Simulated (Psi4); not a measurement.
# C2H3ClSi (SMILES ClC1=C[SiH2]1): CAM-B3LYP/def2-SVP, part 2 of 2

Psi4 1.11. Earlier steps stand in the parts before.

### 3 The distorted shape, same level

Contents of c2h3clsi_ase.py:

```python
import numpy as np
from ase.calculators.psi4 import Psi4
from ase import Atoms

a = Atoms(['Cl', 'C', 'C', 'Si', 'H', 'H', 'H'], positions=[
    [-1.881732, -2.018271, 0.004396],
    [-1.070532, -0.544871, -0.243904],
    [0.124268, -0.054971, 0.059596],
    [-0.898432, 1.146629, -0.846004],
    [1.727500, -0.673800, 0.975600],
    [-1.550332, 2.286329, -0.158304],
    [-0.664732, 1.441229, -2.279704],
])
calc = Psi4(atoms=a, method='cam-b3lyp', basis='def2-SVP', memory='2200MB', num_threads=1, charge=0, multiplicity=1, label='psi4-calc')
calc.psi4.set_options({'puream': True, 'e_convergence': 1e-09, 'd_convergence': 1e-08, 'scf_type': 'pk', 'dft_radial_points': 99, 'dft_spherical_points': 590})
a.calc = calc

print(f'energy: {a.get_potential_energy():.6f} eV')
```

Launch:

```
$ python c2h3clsi_ase.py
```

psi4-calc.dat:

```text
=> Loading Basis Set <=

    Name: DEF2-SVP
    Role: ORBITAL
    Keyword: BASIS

         ---------------------------------------------------------
                                   SCF
                              RKS Reference
                        1 Threads,   2098 MiB Core
         ---------------------------------------------------------

  ==> Geometry <==

    Molecular point group: c1
    Full point group: C1

    Geometry (in Angstrom), charge = 0, multiplicity = 1:

       Center              X                  Y                   Z               Mass
    ------------   -----------------  -----------------  -----------------  -----------------
         CL          -0.739298141413    -1.544576774719     0.306726126852    34.968852682000
         C            0.071901858587    -0.071176774719     0.058426126852    12.000000000000
         C            1.266701858587     0.418723225281     0.361926126852    12.000000000000
         SI           0.244001858587     1.620323225281    -0.543673873148    27.976926534650
         H            2.869933858587    -0.200105774719     1.277930126852     1.007825032230
         H           -0.407898141413     2.760023225281     0.144026126852     1.007825032230
         H            0.477701858587     1.914923225281    -1.977373873148     1.007825032230

  Running in c1 symmetry.

  Rotational constants: A =      0.46839  B =      0.08221  C =      0.07173 [cm^-1]
  Rotational constants: A =  14041.91220  B =   2464.53115  C =   2150.49491 [MHz]
  Nuclear repulsion =  177.189739206301880

  Charge       = 0
  Multiplicity = 1
  Electrons    = 46
  Nalpha       = 23
  Nbeta        = 23

  ==> Algorithm <==

  SCF Algorithm Type is PK.
  DIIS enabled.
  MOM disabled.
  Fractional occupation disabled.
  Guess Type is SAD.
  Energy threshold   = 1.00e-09
  Density threshold  = 1.00e-08
  Integral threshold = 1.00e-12

  ==> Primary Basis <==

  Basis Set: DEF2-SVP
    Blend: DEF2-SVP
    Number of shells: 37
    Number of basis functions: 79
    Number of Cartesian functions: 83
    Spherical Harmonics?: true
    Max angular momentum: 2

  ==> DFT Potential <==

   => LibXC <=

    Version 7.1.2

   => Composite Functional: CAM-B3LYP <=

    CAM-B3LYP Hyb-GGA Exchange-Correlation Functional

    Deriv               =              1
    GGA                 =           TRUE
    Meta                =          FALSE

    Exchange Hybrid     =           TRUE
    MP2 Hybrid          =          FALSE

   => Exchange Functionals <=

    0.3500         Becke 88 [omega = 0.3300]
    0.4600   Short-range recipe for B88 functional - erf [omega = 0.3300]

   => Exact (HF) Exchange <=

    0.4600            HF,LR [omega = 0.3300]
    0.1900               HF

   => Correlation Functionals <=

    0.1900   Vosko, Wilk & Nusair (VWN5)
    0.8100   Lee, Yang & Parr

   => LibXC Density Thresholds  <==

    XC_HYB_GGA_XC_CAM_B3LYP:  1.00E-14

   => Molecular Quadrature <=

    Radial Scheme          =       TREUTLER
    Pruning Scheme         =           NONE
    Nuclear Scheme         =       TREUTLER

    Blocking Scheme        =         OCTREE
    BS radius alpha        =              1
    Pruning alpha          =              1
    Radial Points          =             99
    Spherical Points       =            590
    Total Points           =         387835
    Total Blocks           =           2830
    Max Points             =            256
    Max Functions          =             77
    Weights Tolerance      =       1.00E-15

  ==> Integral Setup <==

  Using in-core PK algorithm.
   Calculation information:
      Number of atoms:                   7
      Number of AO shells:              37
      Number of primitives:             75
      Number of atomic orbitals:        83
      Number of basis functions:        79

      Integral cutoff                 1.00e-12
      Number of threads:                 1

  Performing in-core PK
  Using 14983140 doubles for integral storage.
  We computed 217989 shell quartets total.
  Whereas there are 247456 unique shell quartets.

  Computing range-separated integrals for PK
  We computed 217989 wK shell quartets total.
  Whereas there are 247456 wK unique shell quartets.

  ==> DiskJK: Disk-Based J/K Matrices <==

    J tasked:                  Yes
    K tasked:                  Yes
    wK tasked:                 Yes
    Omega:               3.300E-01
    Memory [MiB]:              887
    Schwarz Cutoff:          1E-12

  Cached 100.0% of DFT collocation blocks in 0.670 [GiB].

  Minimum eigenvalue in the overlap matrix is 2.4743754266E-03.
  Reciprocal condition number of the overlap matrix is 5.1003669167E-04.
    Using symmetric orthogonalization.

  ==> Pre-Iterations <==

  SCF Guess: Superposition of Atomic Densities via on-the-fly atomic UHF (no occupation information).

   -------------------------
    Irrep   Nso     Nmo
   -------------------------
     A         79      79
   -------------------------
    Total      79      79
   -------------------------

  ==> Iterations <==

                        Total Energy        Delta E     RMS |[F,P]|

   @RKS iter SAD:  -826.85827091777480   -8.26858e+02   0.00000e+00
   @RKS iter   1:  -826.94727621748837   -8.90053e-02   7.37014e-03 DIIS/ADIIS
   @RKS iter   2:  -826.79780284590197    1.49473e-01   9.25931e-03 DIIS/ADIIS
   @RKS iter   3:  -827.16711935807109   -3.69317e-01   6.96688e-04 DIIS/ADIIS
   @RKS iter   4:  -827.16842354451592   -1.30419e-03   4.60676e-04 DIIS/ADIIS
   @RKS iter   5:  -827.16906154478647   -6.38000e-04   1.71471e-04 DIIS/ADIIS
   @RKS iter   6:  -827.16915881700766   -9.72722e-05   3.30846e-05 DIIS
   @RKS iter   7:  -827.16916513848628   -6.32148e-06   6.52213e-06 DIIS
   @RKS iter   8:  -827.16916565356019   -5.15074e-07   2.07074e-06 DIIS
   @RKS iter   9:  -827.16916570476747   -5.12073e-08   4.68659e-07 DIIS
   @RKS iter  10:  -827.16916570712954   -2.36207e-09   1.77086e-07 DIIS
   @RKS iter  11:  -827.16916570733031   -2.00771e-10   5.17786e-08 DIIS
   @RKS iter  12:  -827.16916570734429   -1.39835e-11   8.66457e-09 DIIS
  Energy and wave function converged.

  ==> Post-Iterations <==

   Electrons on quadrature grid:
      Ntotal   =   45.9999999416 ; deviation = -5.840e-08

    Orbital Energies [Eh]
    ---------------------

    Doubly Occupied:

       1A   -101.590408     2A    -66.222149     3A    -10.323025
       4A    -10.312654     5A     -9.545580     6A     -7.316012
       7A     -7.305725     8A     -7.304863     9A     -5.391354
      10A     -3.754763    11A     -3.753522    12A     -3.751844
      13A     -0.966185    14A     -0.872922    15A     -0.602685
      16A     -0.574304    17A     -0.486734    18A     -0.470248
      19A     -0.433414    20A     -0.421448    21A     -0.368874
      22A     -0.334643    23A     -0.317793

    Virtual:

      24A     -0.050910    25A      0.038122    26A      0.042278
      27A      0.096776    28A      0.116475    29A      0.160078
      30A      0.162965    31A      0.216756    32A      0.340966
      33A      0.360033    34A      0.412617    35A      0.430438
      36A      0.474182    37A      0.493095    38A      0.506368
      39A      0.521478    40A      0.544114    41A      0.569135
      42A      0.620227    43A      0.631344    44A      0.642815
      45A      0.646629    46A      0.684762    47A      0.741721
      48A      0.765154    49A      0.831107    50A      0.833788
      51A      0.839759    52A      0.854547    53A      0.901513
      54A      0.907112    55A      0.943245    56A      0.977359
      57A      1.024067    58A      1.033377    59A      1.123176
      60A      1.398413    61A      1.476116    62A      1.505830
      63A      1.558445    64A      1.563361    65A      1.613402
      66A      1.621237    67A      1.754433    68A      1.826894
      69A      1.860419    70A      1.868579    71A      1.980721
      72A      2.033857    73A      2.125579    74A      2.147360
      75A      2.278890    76A      2.310484    77A      2.433012
      78A      2.577503    79A      2.785845

    Final Occupation by Irrep:
              A
    DOCC [    23 ]
    NA   [    23 ]
    NB   [    23 ]

  @RKS Final Energy:  -827.16916570734429

   => Energetics <=

    Nuclear Repulsion Energy =            177.1897392063018799
    One-Electron Energy =               -1492.1136603867414578
    Two-Electron Energy =                 533.7810037929076543
    DFT Exchange-Correlation Energy =     -46.0262483198124883
    Empirical Dispersion Energy =           0.0000000000000000
    VV10 Nonlocal Energy =                  0.0000000000000000
    Total Energy =                       -827.1691657073442911

Computation Completed

Properties will be evaluated at   0.000000,   0.000000,   0.000000 [a0]

Properties computed using the SCF density matrix

 Multipole Moments:

 ------------------------------------------------------------------------------------
     Multipole            Electronic (a.u.)      Nuclear  (a.u.)        Total (a.u.)
 ------------------------------------------------------------------------------------

 L = 1.  Multiply by 2.5417464519 to convert [e a0] to [Debye]
 Dipole X            :         -3.5487968            3.4380118           -0.1107850
 Dipole Y            :         -5.1633137            5.6443084            0.4809946
 Dipole Z            :          0.5754819           -0.8133271           -0.2378452
 Magnitude           :                                                    0.5479046

 ------------------------------------------------------------------------------------

	total time  =         15 seconds =       0.25 minutes
```

On the terminal:

```text
energy: -22508.419476 eV
```

Run time: 18 s. Hardware: 1 thread of Intel Xeon Platinum 8259CL at 2.50GHz (Skylake/Cascade Lake), shared host; peak memory 1 GiB.

### 4 What came out

What follows sums up all 2 parts.

Level: CAM-B3LYP/def2-SVP.

```
                                                         quantity          value
                                        first shape: total energy  -827.30110 Eh
                                       first shape: dipole moment         1.16 D
                                         first shape: HOMO energy       -8.96 eV
                                         first shape: LUMO energy        1.08 eV
                                       first shape: HOMO–LUMO gap       10.04 eV
                                    distorted shape: total energy  -827.16917 Eh
                                   distorted shape: dipole moment         1.39 D
                                     distorted shape: HOMO energy       -8.65 eV
                                     distorted shape: LUMO energy       -1.39 eV
                                   distorted shape: HOMO–LUMO gap        7.26 eV
energy change with the C3–H5 bond stretched from 1.082 to 1.947 Å       3.590 eV
```

**Reading.** With the C3–H5 bond stretched from 1.082 to 1.947 Å the energy rises by 3.59 eV (346 kJ/mol). The first shape isn't relaxed at this level, so the change isn't measured from a minimum. A restricted reference can't describe the breaking bond well at this length.
